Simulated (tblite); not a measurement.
# IPEA1-xTB run of C2H6BF3Se (SMILES C[Se](C)->B(F)(F)F)

What is the solvation energy at fixed shape (ALPB, ethylacetate) of C2H6BF3Se at IPEA1-xTB? 

Program for the calculation: tblite 0.8.0.

4 further runs of the same task are left out: 4 set aside as unsound or not needed.

## 1. The system as given

C2H6BF3Se has 13 atoms, charge 0, and is taken as a singlet. SMILES: `C[Se](C)->B(F)(F)F`. The shape comes from GFN2-xTB, which is rough for such elements, and wasn't checked as a minimum.

Bond lengths: B1–Se2 2.326 Å, Se2–C3 1.953 Å, Se2–C4 1.952 Å, B1–F11 1.334 Å, B1–F12 1.334 Å, B1–F13 1.343 Å, C3–H5 1.088 Å, C3–H6 1.088 Å, C3–H7 1.087 Å, C4–H8 1.088 Å, C4–H9 1.088 Å, C4–H10 1.088 Å. Some angles: B1–Se2–C3 95.5°, B1–Se2–C4 95.4°, C3–Se2–C4 97.8°, Se2–B1–F11 102.6°, Se2–B1–F12 102.5°, Se2–B1–F13 99.3°, F11–B1–F12 117.2°, F11–B1–F13 115.6°, F12–B1–F13 115.6°, Se2–C3–H5 109.0°.

## 2. A calculation of the kind “dissociation” at IPEA1-xTB

The input, input.xyz:

```xyz
13

B      0.543740     0.796730    -1.633880
Se     0.475990     0.710520     0.689460
C      0.981660    -1.170950     0.822310
C     -1.458360     0.473480     0.808240
H      0.544920    -1.714670    -0.012150
H      0.632290    -1.567450     1.773100
H      2.066700    -1.220320     0.771320
H     -1.789250    -0.155320    -0.015520
H     -1.704540     0.022210     1.767290
H     -1.912560     1.458630     0.729540
F      1.848590     0.693440    -1.890970
F     -0.039580     1.967010    -1.896410
F     -0.189600    -0.293320    -1.912320
```

The input, xtb_job.py:

```python
# IPEA1-xTB bond snapping energies
import json
import numpy as np
from tblite.interface import Calculator
from tblite.interface import symbols_to_numbers

symbols = list(map(str, np.loadtxt("input.xyz", skiprows=2, usecols=0, dtype=str, ndmin=1)))
numbers = np.array(symbols_to_numbers(symbols))
positions = np.loadtxt("input.xyz", skiprows=2, usecols=(1, 2, 3), ndmin=2) / 0.5291772

def run(atoms, charge, uhf):
    calc = Calculator("IPEA1-xTB", numbers[atoms], positions[atoms], charge=charge, uhf=uhf)
    calc.set("verbosity", 0)
    return calc.singlepoint()

sp = run(list(range(len(numbers))), 0, 0)
a, b = [0, 1, 2, 3, 4, 5, 6, 7, 8, 9, 10, 11], [12]  # atoms on either side of the bond
channels = [[0, 1, 0, 1], [1, 0, -1, 0], [-1, 0, 1, 0]]  # charge and unpaired electrons of a, then of b
print(f"whole molecule: E = {sp.get('energy'):.8f} Eh")
print("fragment a:", " ".join(symbols[i] for i in a), "  fragment b:", " ".join(symbols[i] for i in b))
de = []
for qa, na, qb, nb in channels:
    ea, eb = run(a, qa, na).get("energy"), run(b, qb, nb).get("energy")
    de.append(float(ea + eb - sp.get("energy")))
    print(f"a({qa:+d}, {na}) + b({qb:+d}, {nb}): E(a) = {ea:.6f}, E(b) = {eb:.6f} Eh, snapping energy {de[-1] * 27.211386:.3f} eV")
out = {k: np.asarray(sp.get(k)).tolist() for k in ("energy", "gradient", "charges", "dipole", "orbital-energies", "orbital-occupations")}
out.update(symbols=symbols, positions=(positions * 0.529177210903).tolist(), snap=de)
json.dump(out, open("results.json", "w"))
```

Run with:

```
$ python xtb_job.py
```

The program printed:

```text
whole molecule: E = -29.71720262 Eh
fragment a: B Se C C H H H H H H F F   fragment b: F
a(+0, 1) + b(+0, 1): E(a) = -24.112650, E(b) = -5.232279 Eh, snapping energy 10.130 eV
a(+1, 0) + b(-1, 0): E(a) = -23.691138, E(b) = -5.627744 Eh, snapping energy 10.839 eV
a(-1, 0) + b(+1, 0): E(a) = -24.334477, E(b) = -4.216279 Eh, snapping energy 31.741 eV
```

It took 0.66 s on 1 thread of AMD EPYC (Zen 3), shared host; peak memory 0.069 GiB.

## 3. A calculation of the kind “dissociation” at IPEA1-xTB (ALPB ethylacetate)

The input, start.xyz:

```xyz
13
B(SeMe2)F3
B      0.543740     0.796730    -1.633880
Se     0.475990     0.710520     0.689460
C      0.981660    -1.170950     0.822310
C     -1.458360     0.473480     0.808240
H      0.544920    -1.714670    -0.012150
H      0.632290    -1.567450     1.773100
H      2.066700    -1.220320     0.771320
H     -1.789250    -0.155320    -0.015520
H     -1.704540     0.022210     1.767290
H     -1.912560     1.458630     0.729540
F      1.848590     0.693440    -1.890970
F     -0.039580     1.967010    -1.896410
F     -0.189600    -0.293320    -1.912320
```

The input, calc.py:

```python
import json
import numpy as np
from tblite.interface import Calculator
from tblite.interface import symbols_to_numbers

symbols = list(map(str, np.loadtxt("start.xyz", skiprows=2, usecols=0, dtype=str, ndmin=1)))
numbers = np.array(symbols_to_numbers(symbols))
positions = np.loadtxt("start.xyz", skiprows=2, usecols=(1, 2, 3), ndmin=2) / 0.5291772

def run(atoms, charge, uhf):
    calc = Calculator("IPEA1-xTB", numbers[atoms], positions[atoms], charge=charge, uhf=uhf)
    calc.set("verbosity", 0)
    calc.add("alpb-solvation", "ethylacetate")
    return calc.singlepoint()

wfn = run(list(range(len(numbers))), 0, 0)
a, b = [0, 1, 2, 3, 4, 6, 7, 8, 9, 10, 11, 12], [5]  # atoms on either side of the bond
channels = [[0, 1, 0, 1], [1, 0, -1, 0]]  # charge and unpaired electrons of a, then of b
print(f"whole molecule: E = {wfn.get('energy'):.8f} Eh")
print("fragment a:", " ".join(symbols[i] for i in a), "  fragment b:", " ".join(symbols[i] for i in b))
de = []
for qa, na, qb, nb in channels:
    ea, eb = run(a, qa, na).get("energy"), run(b, qb, nb).get("energy")
    de.append(float(ea + eb - wfn.get("energy")))
    print(f"a({qa:+d}, {na}) + b({qb:+d}, {nb}): E(a) = {ea:.6f}, E(b) = {eb:.6f} Eh, snapping energy {de[-1] * 2625.4996:.3f} kJ/mol")
out = {k: np.asarray(wfn.get(k)).tolist() for k in ("energy", "gradient", "charges", "dipole", "orbital-energies", "orbital-occupations")}
out.update(symbols=symbols, positions=(positions * 0.529177210903).tolist(), snap=de)
json.dump(out, open("results.json", "w"))
```

Run with:

```
$ python calc.py
```

The program printed:

```text
whole molecule: E = -29.72695297 Eh
fragment a: B Se C C H H H H H F F F   fragment b: H
a(+0, 1) + b(+0, 1): E(a) = -29.031063, E(b) = -0.384199 Eh, snapping energy 818.344 kJ/mol
a(+1, 0) + b(-1, 0): E(a) = -28.600392, E(b) = -0.764865 Eh, snapping energy 949.633 kJ/mol
```

Wall time 0.73 s (1 thread of AMD EPYC (Zen 3), shared host); peak memory 0.069 GiB.

## 4. Summary of results

Level: IPEA1-xTB.

```
                                        quantity         value
                         gas phase: total energy  -29.71720 Eh
                        gas phase: dipole moment        5.80 D
                          gas phase: HOMO energy     -12.35 eV
                          gas phase: LUMO energy      -6.88 eV
                        gas phase: HOMO–LUMO gap       5.47 eV
             gas phase: largest force on an atom    1.985 eV/Å
                ALPB, ethylacetate: total energy  -29.72695 Eh
               ALPB, ethylacetate: dipole moment        6.22 D
                 ALPB, ethylacetate: HOMO energy     -12.33 eV
                 ALPB, ethylacetate: LUMO energy      -6.75 eV
               ALPB, ethylacetate: HOMO–LUMO gap       5.58 eV
    ALPB, ethylacetate: largest force on an atom    2.548 eV/Å
energy change from gas to solvent at fixed shape     -0.265 eV
```

What this shows: The solvent model (ALPB, ethylacetate) lowers the energy by 0.27 eV (−25.6 kJ/mol) at the same shape. The largest force (ALPB, ethylacetate) is 2.55 eV/Å: the shape isn't a stationary point for this species at this level. The largest force (gas phase) is 1.98 eV/Å: the shape isn't a stationary point for this species at this level. Mulliken charges (gas phase) run from -0.19 on F11 to +0.23 on B1. Mulliken charges (ALPB, ethylacetate) run from -0.20 on F11 to +0.22 on B1.
